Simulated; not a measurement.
# CsReAs4: one candidate of a structure search

The task: take a trial cell of CsReAs4 to zero force and stress.

Method: DFT PBE, scalar-relativistic, plane waves, PAW.

## 1. The system as given

The structure is cubic, space group F-43m (No. 216). Conventional cell: a = 9.252 Å, b = 9.252 Å, c = 9.252 Å, α = 90.00°, β = 90.00°, γ = 90.00°. Cs (site symmetry -43m) is surrounded by 12 As at 3.92 Å and 4 Re at 4.01 Å. Re (site symmetry -43m) has 12 As at 3.79 Å and 4 Cs at 4.01 Å as nearest neighbours. Around As (site symmetry 3m) lie 6 As at 2.67 to 3.87 Å and 3 Re at 3.79 Å.

Structure file:

```xyz
6
Lattice="0.0000 4.6261 4.6261 4.6261 0.0000 4.6261 4.6261 4.6261 0.0000" Properties=species:S:1:pos:R:3 pbc="T T T"
Cs    4.6261    4.6261    4.6261
Re    2.3130    2.3130    2.3130
As    8.3076    8.3076    8.3076
As    5.5707    5.5707    8.3076
As    5.5707    8.3076    5.5707
As    8.3076    5.5707    5.5707
```

Recipe of the guess: random cell by space group and Wyckoff sites (F-43m, No. 216). Lengths come from tabulated atomic sizes and are only a guess.

## 2. A first look at the guess

Input file input.yaml:

```yaml
crystal:
  lattice:
    - [0.0, 4.62608748, 4.62608748]
    - [4.62608748, 0.0, 4.62608748]
    - [4.62608748, 4.62608748, 0.0]
  atoms:
    - { symbol: Cs, position: [0.5, 0.5, 0.5] }
    - { symbol: Re, position: [0.25, 0.25, 0.25] }
    - { symbol: As, position: [0.89790579, 0.89790579, 0.89790579] }
    - { symbol: As, position: [0.89790579, 0.89790579, 0.30628262] }
    - { symbol: As, position: [0.89790579, 0.30628262, 0.89790579] }
    - { symbol: As, position: [0.30628262, 0.89790579, 0.89790579] }
basis:
  ecutwfc: 420
kpoints:
  mp_grid: { grid: [4, 4, 4] }
hamiltonian:
  xc: pbe
scf:
  occupations: { method: gaussian, width: 0.1 }
  lower_state_search: "off"
output:
  forces: true
  stress: true
  eigenvalues: true
```

On the command line:

```sh
$ dft run input.yaml --threads 1 --pin off --max-ram 2560MiB --backend cpu --events-out ev --progress --plain --runs-dir out
```

What it wrote (excerpt; [...] marks lines left out):

```text
Warning: RAYON_NUM_THREADS=1 ignored (pool sized by the plan → 1); use --threads N
[...]
Pseudopotentials: kind: paw
Pseudopotential: Cs, paw, valence charge 9, recommended cutoff 420 eV (normal), Cs.paw
Pseudopotential: Re, paw, valence charge 15, recommended cutoff 420 eV (normal), Re.paw
Pseudopotential: As, paw, valence charge 15, recommended cutoff 420 eV (normal), As.paw
Functional definition: PBE
[...]
Crystal: 6 atoms, lattice volume = 198.003 Å³
Basis set: ecut = 420 eV, 3839 PW (Γ), exchange–correlation on 90×90×90 points (8 copies of the dense FFT grid, shifted against one another)
Bands: 51, of which v1, the nominal top of the filled ones, is band 42 counted from 1 (41 counted from 0)
[...]
SCF converged after 9 iterations
Free energy (F): -35955.178516 eV
[...]
E sigma→0 (E₀):  -35955.137363 eV
Entropy (-TS):   -0.082305 eV (-13.718 meV/atom)
Fermi energy:    6.697299 eV
[...]
--- Forces (eV/Å), atoms counted from 1 ---
  atom   1  Cs     0.00000000    -0.00000000    -0.00000000
  atom   2  Re    -0.00000000     0.00000000     0.00000000
  atom   3  As     0.80686669     0.80686669     0.80686669
  atom   4  As    -0.80686669    -0.80686669     0.80686669
  atom   5  As    -0.80686669     0.80686669    -0.80686669
  atom   6  As     0.80686669    -0.80686669    -0.80686669
[...]
--- Stress (GPa, compression-positive) ---
       -6.203784       0.000000       0.000000
       -0.000000      -6.203784      -0.000000
        0.000000      -0.000000      -6.203784
  P = ⅓ Tr σ = -6.2038 GPa (-62.038 kbar)
--- Band table (eV; the first three rows and the last of 8) ---
[...]
```

Run time: 5.4 s. Hardware: 1 thread of Arm Neoverse V2, shared host; peak memory 0.42 GiB.

Read-out: pressure -6.2 GPa, largest force 1.40 eV/Å, gap on this mesh none (metal). A cheap, loose relaxation comes first.

## 3. Coarse relaxation

Changes to input.yaml since step 2:

```diff
@@ -25 +25,6 @@
   eigenvalues: true
+relax:
+  adjacent_minimum: "off"
+  f_tol: 0.04
+  max_steps: 70
+  cell: { stress_tol: 0.4 }
```

On the command line:

```sh
$ dft run input.yaml --threads 1 --pin off --max-ram 2560MiB --backend cpu --events-out ev --progress --plain --runs-dir out
```

What it wrote:

```text
Warning: RAYON_NUM_THREADS=1 ignored (pool sized by the plan → 1); use --threads N
Engine: dft, aarch64-unknown-linux-gnu
Pseudopotentials: kind: paw
Pseudopotential: Cs, paw, valence charge 9, recommended cutoff 420 eV (normal), Cs.paw
Pseudopotential: Re, paw, valence charge 15, recommended cutoff 420 eV (normal), Re.paw
Pseudopotential: As, paw, valence charge 15, recommended cutoff 420 eV (normal), As.paw
Functional definition: PBE
  parameter kappa = 0.804
  parameter beta = 0.06672455060314922
  exchange = pbe_x(kappa = kappa, mu = beta*pi^2/3)
  correlation = pbe_c(beta = beta)
Crystal: 6 atoms, lattice volume = 198.003 Å³
Basis set: ecut = 420 eV, 3839 PW (Γ), exchange–correlation on 90×90×90 points (8 copies of the dense FFT grid, shifted against one another)
Bands: 51, of which v1, the nominal top of the filled ones, is band 42 counted from 1 (41 counted from 0)
Symmetry: 24 space group operations
Space group: F-43m (ITA 216), of the structure as read, at distance tolerance 5.8e-5 Å
k-points: 8 of 64 (time reversal used)
Non-local potential: Cs, projectors of the file, l = 0: 3, l = 1: 2, l = 2: 2, l = 3: 2
Non-local potential: Re, projectors of the file, l = 0: 3, l = 1: 2, l = 2: 2, l = 3: 1
Non-local potential: As, projectors of the file, l = 0: 2, l = 1: 2, l = 2: 3, l = 3: 1
PAW form: soft (Blöchl's): semilocal exchange-correlation on the pseudo side does not see the compensation charge
PAW one-centre angular grid: Cs, 194 points (default); XC on 64 Gauss nodes
PAW one-centre angular grid: Re, 590 points (default); XC on 64 Gauss nodes
PAW one-centre angular grid: As, 590 points (default); XC on 64 Gauss nodes
Initial density: superposition of atomic densities (neutral atoms: chi_scale 0, normalization atom), corrected by the library's trained network
Initial wavefunctions: pseudopotential atomic-orbital guess
Functional: x = pbe(κ = 0.804, μ = 0.2195149727645171), c = pbe(β = 0.06672455060314922)
SCF iter   1: F=—  HF=-35955.209388 eV  |F-HF|=—  |Δ(HF+E_count)|=         —  Δρ=9.30e-3  dr2=4.01e-1  ethr=1.77e-3  ⟨swp⟩=6.8  Hψ=1455  notcnv=0
preconditioner: auto → Kerker (q_TF=auto, 2.365 Å⁻¹)  [metal: Δε(μ)=0.053 eV  Ē_g=6.718 eV  σ=0.100 eV  W_gap=0.28  n_scr=58 (ndim 8)  ℏωp=15.4 eV  f_vac=0.001  D(μ)=16.07/eV (n_scr^D=168)]
SCF iter   2: F=—  HF=-35955.186492 eV  |F-HF|=—  |Δ(HF+E_count)|=   2.29e-2  Δρ=5.08e-3  dr2=1.18e-1  ethr=4.77e-4  ⟨swp⟩=1.0  Hψ=472  notcnv=0
SCF iter   3: F=—  HF=-35955.178587 eV  |F-HF|=—  |Δ(HF+E_count)|=   7.91e-3  Δρ=7.27e-4  dr2=2.51e-3  ethr=1.41e-4  ⟨swp⟩=2.0  Hψ=423  notcnv=0
SCF iter   4: F=—  HF=-35955.178632 eV  |F-HF|=—  |Δ(HF+E_count)|=   4.51e-5  Δρ=4.63e-4  dr2=1.09e-3  ethr=2.98e-6  ⟨swp⟩=2.1  Hψ=501  notcnv=0
SCF iter   5: F=—  HF=-35955.178511 eV  |F-HF|=—  |Δ(HF+E_count)|=   1.21e-4  Δρ=1.22e-4  dr2=9.98e-5  ethr=1.30e-6  ⟨swp⟩=3.0  Hψ=788  notcnv=0
SCF iter   6: F=—  HF=-35955.178524 eV  |F-HF|=—  |Δ(HF+E_count)|=   1.35e-5  Δρ=1.39e-4  dr2=1.01e-4  ethr=1.19e-7  ⟨swp⟩=2.0  Hψ=701  notcnv=0
SCF iter   7: F=—  HF=-35955.178515 eV  |F-HF|=—  |Δ(HF+E_count)|=   8.66e-6  Δρ=2.12e-5  dr2=2.07e-6  ethr=1.19e-7  ⟨swp⟩=1.6  Hψ=404  notcnv=0
SCF iter   8: F=—  HF=-35955.178516 eV  |F-HF|=—  |Δ(HF+E_count)|=   3.34e-7  Δρ=5.32e-6  dr2=1.25e-7  ethr=2.47e-9  ⟨swp⟩=2.0  Hψ=506  notcnv=0
SCF iter   9: F=-35955.178516 eV  HF=-35955.178516 eV  |F-HF|=2.33e-9  |Δ(HF+E_count)|=   3.99e-8  Δρ=1.35e-6  dr2=5.95e-9  ethr=1.19e-10  ⟨swp⟩=9.0  Hψ=1411  notcnv=0
SCF 1 converged in 9 iterations: F = -35955.178516 eV  dr2 = 5.95e-9
relax step   1: F+E_penalty+E_count = -35955.17851580 eV  Δ(F+E_penalty+E_count) = +0.000e0 eV  max|allowed force component| = 8.069e-1 eV/Å  Δτ_max = 0.0000 Å  P = -6.204 GPa  Ω = 198.003 Å³  (9 SCF iters, dr2 threshold 1.00e-7 eV, accepted)
Crystal: 6 atoms, lattice volume = 171.699 Å³
Basis set: ecut = 420 eV, 3383 PW (Γ), exchange–correlation on 90×90×90 points (8 copies of the dense FFT grid, shifted against one another)
Initial density: handed on by an earlier stage of this run
Initial wavefunctions: those handed on with the density
iter 1 solved again at ethr=1.99e-4 eV; its pass at ethr=3.10e-3 eV (dr2=1.67e-1 eV) is discarded
SCF iter   1: F=—  HF=-35955.803386 eV  |F-HF|=—  |Δ(HF+E_count)|=         —  Δρ=6.07e-3  dr2=1.64e-1  ethr=1.99e-4  ⟨swp⟩=1.0  Hψ=1888  notcnv=0
preconditioner: auto → Kerker (q_TF=auto, 2.422 Å⁻¹)  [metal: Δε(μ)=0.010 eV  Ē_g=7.395 eV  σ=0.100 eV  W_gap=0.06  n_scr=50 (ndim 8)  ℏωp=16.5 eV  f_vac=0.000  D(μ)=14.27/eV (n_scr^D=168)]
SCF iter   2: F=—  HF=-35955.797344 eV  |F-HF|=—  |Δ(HF+E_count)|=   6.04e-3  Δρ=3.79e-3  dr2=7.09e-2  ethr=1.95e-4  ⟨swp⟩=1.0  Hψ=408  notcnv=0
SCF iter   3: F=—  HF=-35955.792192 eV  |F-HF|=—  |Δ(HF+E_count)|=   5.15e-3  Δρ=6.06e-4  dr2=1.85e-3  ethr=8.44e-5  ⟨swp⟩=1.1  Hψ=409  notcnv=0
SCF iter   4: F=—  HF=-35955.792069 eV  |F-HF|=—  |Δ(HF+E_count)|=   1.23e-4  Δρ=3.51e-4  dr2=5.90e-4  ethr=2.20e-6  ⟨swp⟩=2.0  Hψ=710  notcnv=0
SCF iter   5: F=—  HF=-35955.792049 eV  |F-HF|=—  |Δ(HF+E_count)|=   2.03e-5  Δρ=1.39e-4  dr2=1.00e-4  ethr=7.03e-7  ⟨swp⟩=3.0  Hψ=799  notcnv=0
SCF iter   6: F=—  HF=-35955.792032 eV  |F-HF|=—  |Δ(HF+E_count)|=   1.67e-5  Δρ=5.39e-5  dr2=1.19e-5  ethr=1.19e-7  ⟨swp⟩=2.0  Hψ=510  notcnv=0
SCF iter   7: F=—  HF=-35955.792031 eV  |F-HF|=—  |Δ(HF+E_count)|=   1.31e-6  Δρ=1.84e-5  dr2=1.14e-6  ethr=1.42e-8  ⟨swp⟩=2.0  Hψ=499  notcnv=0
SCF iter   8: F=-35955.792031 eV  HF=-35955.792031 eV  |F-HF|=4.74e-9  |Δ(HF+E_count)|=   1.90e-7  Δρ=5.33e-6  dr2=7.89e-8  ethr=7.14e-10  ⟨swp⟩=6.1  Hψ=1504  notcnv=0
SCF 2 converged in 8 iterations: F = -35955.792031 eV  dr2 = 7.89e-8
relax step   2: F+E_penalty+E_count = -35955.79203079 eV  Δ(F+E_penalty+E_count) = -6.135e-1 eV  max|allowed force component| = 8.198e-1 eV/Å  Δτ_max = 0.0633 Å  P = +0.536 GPa  Ω = 171.699 Å³  energy of the carried Pulay correction = +3.249e-3 eV  (8 SCF iters, dr2 threshold 6.00e-7 eV, accepted)
Crystal: 6 atoms, lattice volume = 156.037 Å³
Basis set: ecut = 420 eV, 3071 PW (Γ), exchange–correlation on 90×90×90 points (8 copies of the dense FFT grid, shifted against one another)
iter 1 solved again at ethr=2.77e-4 eV; its pass at ethr=3.10e-3 eV (dr2=2.33e-1 eV) is discarded
SCF iter   1: F=—  HF=-35956.265962 eV  |F-HF|=—  |Δ(HF+E_count)|=         —  Δρ=9.88e-3  dr2=2.29e-1  ethr=2.77e-4  ⟨swp⟩=1.0  Hψ=1842  notcnv=0
preconditioner: auto → Kerker (q_TF=auto, 2.461 Å⁻¹)  [metal: Δε(μ)=0.034 eV  Ē_g=7.386 eV  σ=0.100 eV  W_gap=0.19  n_scr=50 (ndim 8)  ℏωp=17.3 eV  f_vac=0.000  D(μ)=11.26/eV (n_scr^D=136)]
SCF iter   2: F=—  HF=-35956.245898 eV  |F-HF|=—  |Δ(HF+E_count)|=   2.01e-2  Δρ=5.48e-3  dr2=8.19e-2  ethr=2.73e-4  ⟨swp⟩=1.0  Hψ=408  notcnv=0
SCF iter   3: F=—  HF=-35956.233236 eV  |F-HF|=—  |Δ(HF+E_count)|=   1.27e-2  Δρ=1.03e-3  dr2=4.70e-3  ethr=9.75e-5  ⟨swp⟩=2.2  Hψ=566  notcnv=0
SCF iter   4: F=—  HF=-35956.231680 eV  |F-HF|=—  |Δ(HF+E_count)|=   1.56e-3  Δρ=6.16e-4  dr2=1.42e-3  ethr=5.59e-6  ⟨swp⟩=2.0  Hψ=691  notcnv=0
SCF iter   5: F=—  HF=-35956.231305 eV  |F-HF|=—  |Δ(HF+E_count)|=   3.75e-4  Δρ=1.92e-4  dr2=2.14e-4  ethr=1.69e-6  ⟨swp⟩=2.0  Hψ=504  notcnv=0
SCF iter   6: F=—  HF=-35956.231307 eV  |F-HF|=—  |Δ(HF+E_count)|=   1.87e-6  Δρ=6.00e-5  dr2=1.17e-5  ethr=2.55e-7  ⟨swp⟩=2.0  Hψ=534  notcnv=0
SCF iter   7: F=—  HF=-35956.231305 eV  |F-HF|=—  |Δ(HF+E_count)|=   1.78e-6  Δρ=1.93e-5  dr2=8.05e-7  ethr=1.40e-8  ⟨swp⟩=2.0  Hψ=551  notcnv=0
SCF iter   8: F=-35956.231305 eV  HF=-35956.231305 eV  |F-HF|=7.16e-9  |Δ(HF+E_count)|=   8.61e-8  Δρ=3.11e-6  dr2=2.62e-8  ethr=7.14e-10  ⟨swp⟩=5.8  Hψ=1477  notcnv=0
SCF 3 converged in 8 iterations: F = -35956.231305 eV  dr2 = 2.62e-8
relax step   3: F+E_penalty+E_count = -35956.23130528 eV  Δ(F+E_penalty+E_count) = -4.393e-1 eV  max|allowed force component| = 3.933e-1 eV/Å  Δτ_max = 0.1062 Å  P = -0.955 GPa  Ω = 156.037 Å³  energy of the carried Pulay correction = +5.413e-3 eV  (8 SCF iters, dr2 threshold 6.00e-7 eV, accepted)
[... 12 lines left out ...]
relax step   4: F+E_penalty+E_count = -35956.44170889 eV  Δ(F+E_penalty+E_count) = -2.104e-1 eV  max|allowed force component| = 2.974e-1 eV/Å  Δτ_max = 0.1333 Å  P = +3.114 GPa  Ω = 132.577 Å³  energy of the carried Pulay correction = +9.041e-3 eV  (7 SCF iters, dr2 threshold 6.00e-7 eV, accepted)
[... 11 lines left out ...]
relax step   5: F+E_penalty+E_count = -35956.49210610 eV  Δ(F+E_penalty+E_count) = -5.040e-2 eV  max|allowed force component| = 1.472e-1 eV/Å  Δτ_max = 0.0179 Å  P = +1.675 GPa  Ω = 134.383 Å³  energy of the carried Pulay correction = +8.743e-3 eV  (6 SCF iters, dr2 threshold 6.00e-7 eV, accepted)
[... 10 lines left out ...]
relax step   6: F+E_penalty+E_count = -35956.51388456 eV  Δ(F+E_penalty+E_count) = -2.178e-2 eV  max|allowed force component| = 1.010e-2 eV/Å  Δτ_max = 0.0263 Å  P = +0.068 GPa  Ω = 136.616 Å³  energy of the carried Pulay correction = +8.380e-3 eV  (6 SCF iters, dr2 threshold 6.00e-7 eV, accepted)
Basis set: ecut = 420 eV, 2685 PW (Γ), exchange–correlation on 80×80×80 points (8 copies of the dense FFT grid, shifted against one another)
Initial wavefunctions: pseudopotential atomic-orbital guess (no wavefunctions were taken with the density)
iter 1 solved again at ethr=2.41e-7 eV; its pass at ethr=3.10e-3 eV (dr2=2.02e-4 eV) is discarded
SCF iter   1: F=—  HF=-35956.508636 eV  |F-HF|=—  |Δ(HF+E_count)|=         —  Δρ=3.34e-4  dr2=1.93e-5  ethr=2.41e-7  ⟨swp⟩=3.0  Hψ=2366  notcnv=0
preconditioner: auto → Kerker (q_TF=auto, 2.516 Å⁻¹)  [metal: Δε(μ)=0.060 eV  Ē_g=7.485 eV  σ=0.100 eV  W_gap=0.31  n_scr=26 (ndim 8)  ℏωp=18.5 eV  f_vac=0.000  D(μ)=9.03/eV (n_scr^D=112)]
SCF iter   2: F=—  HF=-35956.508641 eV  |F-HF|=—  |Δ(HF+E_count)|=   4.56e-6  Δρ=1.77e-4  dr2=6.95e-6  ethr=2.30e-8  ⟨swp⟩=2.0  Hψ=636  notcnv=0
SCF iter   3: F=—  HF=-35956.508645 eV  |F-HF|=—  |Δ(HF+E_count)|=   4.84e-6  Δρ=5.13e-5  dr2=7.39e-7  ethr=8.28e-9  ⟨swp⟩=2.0  Hψ=745  notcnv=0
SCF iter   4: F=—  HF=-35956.508646 eV  |F-HF|=—  |Δ(HF+E_count)|=   3.07e-7  Δρ=8.02e-6  dr2=5.55e-8  ethr=8.79e-10  ⟨swp⟩=2.0  Hψ=745  notcnv=0
iter 5 did not close the SCF: its close was put off for the readings that it lacked (scf_convergence_deferred on its scf_iter line)
SCF iter   5: F=-35956.508646 eV  HF=-35956.508646 eV  |F-HF|=8.66e-10  |Δ(HF+E_count)|=   1.66e-8  Δρ=1.11e-6  dr2=2.67e-9  ethr=6.61e-11  ⟨swp⟩=2.9  Hψ=757  notcnv=0
SCF iter   6: F=-35956.508646 eV  HF=-35956.508646 eV  |F-HF|=1.46e-10  |Δ(HF+E_count)|=  1.53e-10  Δρ=2.97e-7  dr2=3.01e-10  ethr=3.18e-12  ⟨swp⟩=2.0  Hψ=1350  notcnv=0
SCF 7 converged in 6 iterations: F = -35956.508646 eV  dr2 = 3.01e-10
relax step   7: F+E_penalty+E_count = -35956.50864572 eV  Δ(F+E_penalty+E_count) = +5.239e-3 eV  max|allowed force component| = 9.784e-3 eV/Å  Δτ_max = 0.0000 Å  P = +0.049 GPa  Ω = 136.616 Å³  stress off target by 4.88e-2 GPa  SCF on the basis re-selected at this cell (its energy is not comparable with the rows above)  (6 SCF iters)
basis re-selected at this cell: Δ(F+E_penalty+E_count) = +5.239e-3 eV, ΔP = -0.019 GPa vs the last step (what re-selecting the basis moved, of the pressure what is left beyond the Pulay correction that the steps carried, after the strain that the cell walked since its last selection, with what the two solves' SCF thresholds leave and, on support functions, any second-order correction that the steps lacked; it is no measure of the basis error at this ecutwfc). The dense FFT grid was sized anew with the basis: this SCF ran on 40×40×40 points, the steps before it on 45×45×45, so part of this shift can come from that change (see relax.cell in the input reference). This SCF's stress stands 4.88e-2 GPa from its target on what of the cell is left free (relax.cell.stress_tol is 4.00e-1 GPa) and its largest allowed force component is 9.78e-3 eV/Å (relax.f_tol is 4.00e-2 eV/Å): within both
SCF converged after 6 iterations
Free energy (F): -35956.508646 eV
Harris-Foulkes:  -35956.508646 eV  (|F-HF|=1.46e-10)
Internal energy: -35956.463514 eV  (E = F + TS)
E sigma→0 (E₀):  -35956.486080 eV
Entropy (-TS):   -0.045132 eV (-7.522 meV/atom)
Fermi energy:    11.598904 eV
--- Per-component energies (eV) ---
  E_band       = -1105.030577
  E_kinetic    = 1085.895788
  E_local      = -8406.465073  (includes V_loc(G=0)·N_el)
  E_nonlocal   = -2597.436269
  E_hartree    = 4392.047176
  E_xc         = -890.012436
  E_vxc        = -740.870781  (∫ρ·V_xc dr)
  E_paw        = -21063.741814  (= ΣΔE_a)
  E_vpaw       = 769.751675  (= ΣTr[D̂ρ^β])
  E_aug_tail   = -0.000051  (compensation charges beyond the density's cutoff)
  E_ewald      = -8476.750836
  E_smearing   = -0.045132  (= −TS)
  E_closure    = -0.000000  (closes the sum)
  Σ components = -35956.508646   (vs F -35956.508646, Δ=0.00e0)
--- Forces (eV/Å), atoms counted from 1 ---
  atom   1  Cs     0.00000000    -0.00000000     0.00000000
  atom   2  Re    -0.00000000     0.00000000    -0.00000000
  atom   3  As     0.00978368     0.00978368     0.00978368
  atom   4  As    -0.00978368    -0.00978368     0.00978368
  atom   5  As    -0.00978368     0.00978368    -0.00978368
  atom   6  As     0.00978368    -0.00978368    -0.00978368
  max |Σ_I F_I| component: 2.43e-17 eV/Å
--- Stress (GPa, compression-positive) ---
        0.048806       0.000000       0.000000
        0.000000       0.048806      -0.000000
        0.000000      -0.000000       0.048806
  P = ⅓ Tr σ = 0.0488 GPa (0.488 kbar)
--- Band table (eV; the first three rows and the last of 8) ---
  k-point 0: bands = ["-68.1146", "-29.9872", "-29.9872", "-29.9872", "-24.5879", "-24.5619", "-24.5619", "-24.5619", "-24.5562", "-24.5562", "-24.5138", "-24.5138", "-24.5138", "-24.4968", "-24.4968", "-24.4968", "-24.4964", "-24.4964", "-24.4964", "-24.4850", "-24.4850", "-24.4715", "-24.4715", "-24.4715", "-9.5251", "-2.3896", "1.9568", "1.9568", "1.9568", "3.2794", "3.2794", "3.2794", "4.9619", "7.4165", "7.4165", "7.4165", "7.9286", "7.9286", "10.3487", "11.5422", "11.5422", "11.5422", "12.3420", "12.3420", "14.7018", "14.7018", "14.7018", "15.2331", "15.2331", "15.2331", "17.2706"]
  k-point 1: bands = ["-68.1146", "-29.9872", "-29.9872", "-29.9872", "-24.5846", "-24.5603", "-24.5599", "-24.5599", "-24.5526", "-24.5526", "-24.5184", "-24.5142", "-24.5142", "-24.4995", "-24.4995", "-24.4968", "-24.4966", "-24.4953", "-24.4953", "-24.4855", "-24.4855", "-24.4744", "-24.4744", "-24.4715", "-9.5133", "-2.2765", "1.1032", "1.9041", "1.9041", "3.1904", "3.1904", "3.3157", "6.0606", "7.4711", "7.6136", "7.6136", "8.6729", "8.6729", "11.0908", "11.2682", "11.2682", "11.7358", "12.1559", "12.1559", "13.2468", "13.2468", "13.6290", "14.7761", "15.5896", "15.7201", "15.7201"]
  k-point 2: bands = ["-68.1146", "-29.9872", "-29.9872", "-29.9872", "-24.5813", "-24.5590", "-24.5590", "-24.5577", "-24.5467", "-24.5467", "-24.5241", "-24.5154", "-24.5154", "-24.5031", "-24.5031", "-24.4968", "-24.4967", "-24.4940", "-24.4940", "-24.4860", "-24.4860", "-24.4774", "-24.4774", "-24.4715", "-9.5014", "-2.1267", "0.4529", "1.8542", "1.8542", "3.1068", "3.1068", "3.3356", "6.4316", "7.9612", "7.9612", "9.1668", "10.0007", "10.0007", "10.2731", "10.2731", "10.6794", "11.0710", "12.0393", "12.0393", "12.1462", "12.1462", "12.6508", "14.8547", "15.8079", "15.8079", "16.2178"]
  k-point 7: bands = ["-68.1146", "-29.9872", "-29.9872", "-29.9872", "-24.5777", "-24.5576", "-24.5565", "-24.5538", "-24.5493", "-24.5461", "-24.5222", "-24.5186", "-24.5160", "-24.5037", "-24.5021", "-24.5012", "-24.4957", "-24.4941", "-24.4935", "-24.4870", "-24.4858", "-24.4778", "-24.4769", "-24.4758", "-9.4947", "-1.8167", "-0.2318", "1.1906", "1.7995", "3.1401", "3.8512", "3.8575", "7.4748", "7.5998", "8.2861", "8.4981", "9.3756", "10.2251", "10.2672", "10.2713", "10.9504", "11.3255", "11.6853", "12.1995", "12.4704", "12.7873", "12.8753", "13.7911", "14.1259", "15.1015", "15.1620"]
--- Relaxed structure (6 steps of the walk, 6 accepted, 1 SCFs on fresh bases) ---
  F+E_penalty+E_count = -35956.50864572 eV   max|allowed force component| = 9.784e-3 eV/Å   (the final SCF, on the basis selected at the relaxed cell)
  cell:  # Å, volume = 136.6161 Å³
    - [-2.7672920294974125e-32, 4.087809785428287, 4.087809785428287]
    - [4.087809785428287, -6.167933857183057e-33, 4.087809785428287]
    - [4.087809785428287, 4.087809785428287, -6.015069614959163e-33]
  atoms:
    - { symbol: Cs, position: [0.5, 0.5, 0.5] }
    - { symbol: Re, position: [0.25, 0.25, 0.25] }
    - { symbol: As, position: [0.8841524909710097, 0.8841524909710097, 0.8841524909710097] }
    - { symbol: As, position: [0.8841524909710097, 0.8841524909710097, 0.347542527086971] }
    - { symbol: As, position: [0.8841524909710097, 0.347542527086971, 0.8841524909710097] }
    - { symbol: As, position: [0.347542527086971, 0.8841524909710097, 0.8841524909710097] }
```

Run time: 40 s. Hardware: 1 thread of Arm Neoverse V2, shared host; peak memory 0.45 GiB.

Relaxation path:

```
step  E - E(step 1) (eV/cell)  largest force component (eV/Å)  pressure (GPa)  volume (Å³)
   1                   0.0000                          0.8069           -6.20       198.00
   2                  -0.6135                          0.8198            0.54       171.70
   3                  -1.0528                          0.3933           -0.96       156.04
   4                  -1.2632                          0.2974            3.11       132.58
   5                  -1.3136                          0.1472            1.67       134.38
   6                  -1.3354                          0.0101            0.07       136.62
   7                  -1.3301                          0.0098            0.05       136.62
```

Step 1 is the start. Step 7 repeats the geometry before it on a plane-wave basis chosen anew for that cell, so its energy need not be comparable with the rows above.

Lengths and angles in the start's conventional setting:

|  | before | after | change |
| --- | --- | --- | --- |
| a (Å) | 9.252 | 8.176 | -11.6 % |
| b (Å) | 9.252 | 8.176 | -11.6 % |
| c (Å) | 9.252 | 8.176 | -11.6 % |
| volume (Å³/atom) | 33.00 | 22.77 | -31.0 % |
| shortest distance (Å) | 2.672 | 2.679 | +0.3 % |
| space group (0.01 Å) | F-43m | F-43m | same |

The run keeps the 24 symmetry operations of the start, so it could not have lowered the symmetry.

(Part 1 of 3 ends here.)
